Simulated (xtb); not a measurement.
**BBrF (SMILES F[B]Br): GFN2-xTB**

Aim: a geometry optimisation of BBrF. 

Program for the calculation: xtb 6.7.1 later snapshot.

1 further run of the same task is left out (set aside as unsound or not needed).

### 1 The molecule

The species is BBrF (3 atoms), meant as a doublet with charge 0. SMILES: `F[B]Br`. The shape is that of a GFN2-xTB optimisation. The run starts from this shape.

Bond lengths: F1–B2 1.311 Å, B2–Br3 1.878 Å. Angles: F1–B2–Br3 118.2°.

### 2 A structure relaxation at GFN2-xTB

Input file struc.xyz:

```xyz
3
start
F     -0.35643     1.24101    -0.06824
B      0.43487     0.25181     0.26820
Br    -0.07844    -1.49282    -0.19996
```

Run with:

```bash
$ xtb struc.xyz -c 0 -u 1 --gfn 2 --opt vtight -P 1 | tee out.txt
```

Log:

```text
* xtb version 6.7.1
[...]
          :  # basis functions                  18          :
[...]
          :  # electrons                        17          :
[...]
          :  Hamiltonian                  GFN2-xTB          :
[...]
          :  net charge                          0          :
          :  unpaired electrons                  1          :
[...]
   *** convergence criteria satisfied after 15 iterations ***
[...]
   *** GEOMETRY OPTIMIZATION CONVERGED AFTER 4 ITERATIONS ***
[...]
   *** convergence criteria satisfied after 3 iterations ***
[...]
         ::                     SUMMARY                     ::
         :::::::::::::::::::::::::::::::::::::::::::::::::::::
         :: total energy             -10.033802734148 Eh    ::
         :: gradient norm              0.000003401361 Eh/a0 ::
         :: HOMO-LUMO gap              2.043952943926 eV    ::
         ::.................................................::
         :: SCC energy               -10.059376143066 Eh    ::
         :: -> isotropic ES            0.030294890762 Eh    ::
         :: -> anisotropic ES         -0.000055858954 Eh    ::
         :: -> anisotropic XC         -0.009163664607 Eh    ::
         :: -> dispersion             -0.001106689359 Eh    ::
         :: repulsion energy           0.025573408918 Eh    ::
         :: add. restraining           0.000000000000 Eh    ::
         :: total charge               0.000000000000 e     ::
         :::::::::::::::::::::::::::::::::::::::::::::::::::::
[...]
         9        1.0000           -0.3457478              -9.4083 (HOMO)
        10                         -0.2706339              -7.3643 (LUMO)
[...]
     #   Z          covCN         q      C6AA      α(0)
     1   9          0.761    -0.222    11.464     3.999
     2   5          1.571     0.373    35.087    12.483
     3  35          0.888    -0.151   189.084    22.171
[...]
     #   Z sym  total        # sym  WBO       # sym  WBO       # sym  WBO
 ---------------------------------------------------------------------------
     1   9      1.269 --     2      1.221
     2   5      2.487 --     3      1.266     1      1.221
     3  35      1.314 --     2      1.266
 ---------------------------------------------------------------------------
[...]
molecular dipole:
                 x           y           z       tot (Debye)
 q only:        0.479       0.084       0.275
   full:        0.372       0.790       0.290       2.339
molecular quadrupole (traceless):
[...]
          | TOTAL ENERGY              -10.033802734148 Eh   |
          | GRADIENT NORM               0.000003401361 Eh/α |
          | HOMO-LUMO GAP               2.043952943926 eV   |
           -------------------------------------------------
[...]
```

Standard error:

```text
normal termination of xtb
```

Run time: 0.038 s. Hardware: 1 thread of Arm Neoverse N1, shared host.

The path in brief:

```csv
step,energy from the first frame kept (eV)
0,0.0000
1,0.0000
2,0.0000
3,0.0000
```

After the run. Bond lengths: F1–B2 1.311 Å, B2–Br3 1.878 Å. Angles: F1–B2–Br3 118.0°.

### 3 Summary of results

Level: GFN2-xTB.

| quantity | value |
| --- | --- |
| total energy at the end | -10.03380 Eh |
| dipole moment | 2.34 D |
| HOMO energy (partly filled) | -9.41 eV |
| LUMO energy | -7.36 eV |
| dispersion energy | -2.91 kJ/mol |
| mean polarisability (D4 model) | 38.7 bohr³ |

What this shows: At the final geometry: Bond lengths: F1–B2 1.311 Å, B2–Br3 1.878 Å. Angles: F1–B2–Br3 118.0°. The optimisation took 4 steps and changed the energy by -0.000 eV.
